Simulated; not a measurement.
# CaCoSi: the cost of one run

Method: DFT PBE, scalar-relativistic, plane waves, PAW.

## Step 1: The system as given

It takes space group P4/nmm (No. 129, tetragonal). The conventional cell has a = 3.879 Å, b = 3.879 Å, c = 7.583 Å, α = 90.00°, β = 90.00°, γ = 90.00°. Ca (site symmetry 4mm) is surrounded by 4 Si at 3.00 Å and 4 Co at 3.07 Å. Around Co (site symmetry -4m2) lie 4 Si at 2.26 Å. Around Si (site symmetry 4mm) lie 4 Co at 2.26 Å and 4 Ca at 3.00 Å.

As a file:

```cif
data_structure
_symmetry_space_group_name_H-M 'P 1'
_symmetry_Int_Tables_number 1
_cell_length_a 3.8790
_cell_length_b 3.8790
_cell_length_c 7.5832
_cell_angle_alpha 90.000
_cell_angle_beta 90.000
_cell_angle_gamma 90.000
_cell_volume 114.10
loop_
_atom_site_label
_atom_site_type_symbol
_atom_site_fract_x
_atom_site_fract_y
_atom_site_fract_z
_atom_site_occupancy
Ca1 Ca 0.00000 0.50000 0.31376 1
Ca2 Ca 0.50000 0.00000 0.68624 1
Co1 Co 0.00000 0.00000 0.00000 1
Co2 Co 0.50000 0.50000 0.00000 1
Si1 Si 0.00000 0.50000 0.84661 1
Si2 Si 0.50000 0.00000 0.15339 1
```

The structure comes from the Materials Project (structure only).

## Step 2: The listed cell as it stands

File input.yaml:

```yaml
crystal:
  lattice:
    - [3.8790111, 0.0, 0.0]
    - [0.0, 3.8790111, 0.0]
    - [0.0, 0.0, 7.5832472]
  atoms:
    - { symbol: Ca, position: [0.0, 0.5, 0.31375671] }
    - { symbol: Ca, position: [0.5, 0.0, 0.68624329] }
    - { symbol: Co, position: [0.0, 0.0, 0.0], spin: 3.0 }
    - { symbol: Co, position: [0.5, 0.5, 0.0], spin: 3.0 }
    - { symbol: Si, position: [0.0, 0.5, 0.84660506] }
    - { symbol: Si, position: [0.5, 0.0, 0.15339494] }
basis:
  ecutwfc: 420
kpoints:
  mp_grid: { grid: [10, 10, 6] }
hamiltonian:
  xc: pbe
scf:
  occupations: { method: gaussian, width: 0.1 }
output:
  forces: true
  stress: true
  eigenvalues: true
  populations: true
magnetization:
  spin_polarized: true
```

Run with:

```bash
$ dft run input.yaml --threads 1 --pin off --max-ram 2560MiB --backend cpu --events-out ev --progress --plain --runs-dir out
```

**Question.** How long does this run take on 1 thread of Arm Neoverse V1, shared host, and how much memory does it need?

About 2 min, with a peak of 0.76 GiB.
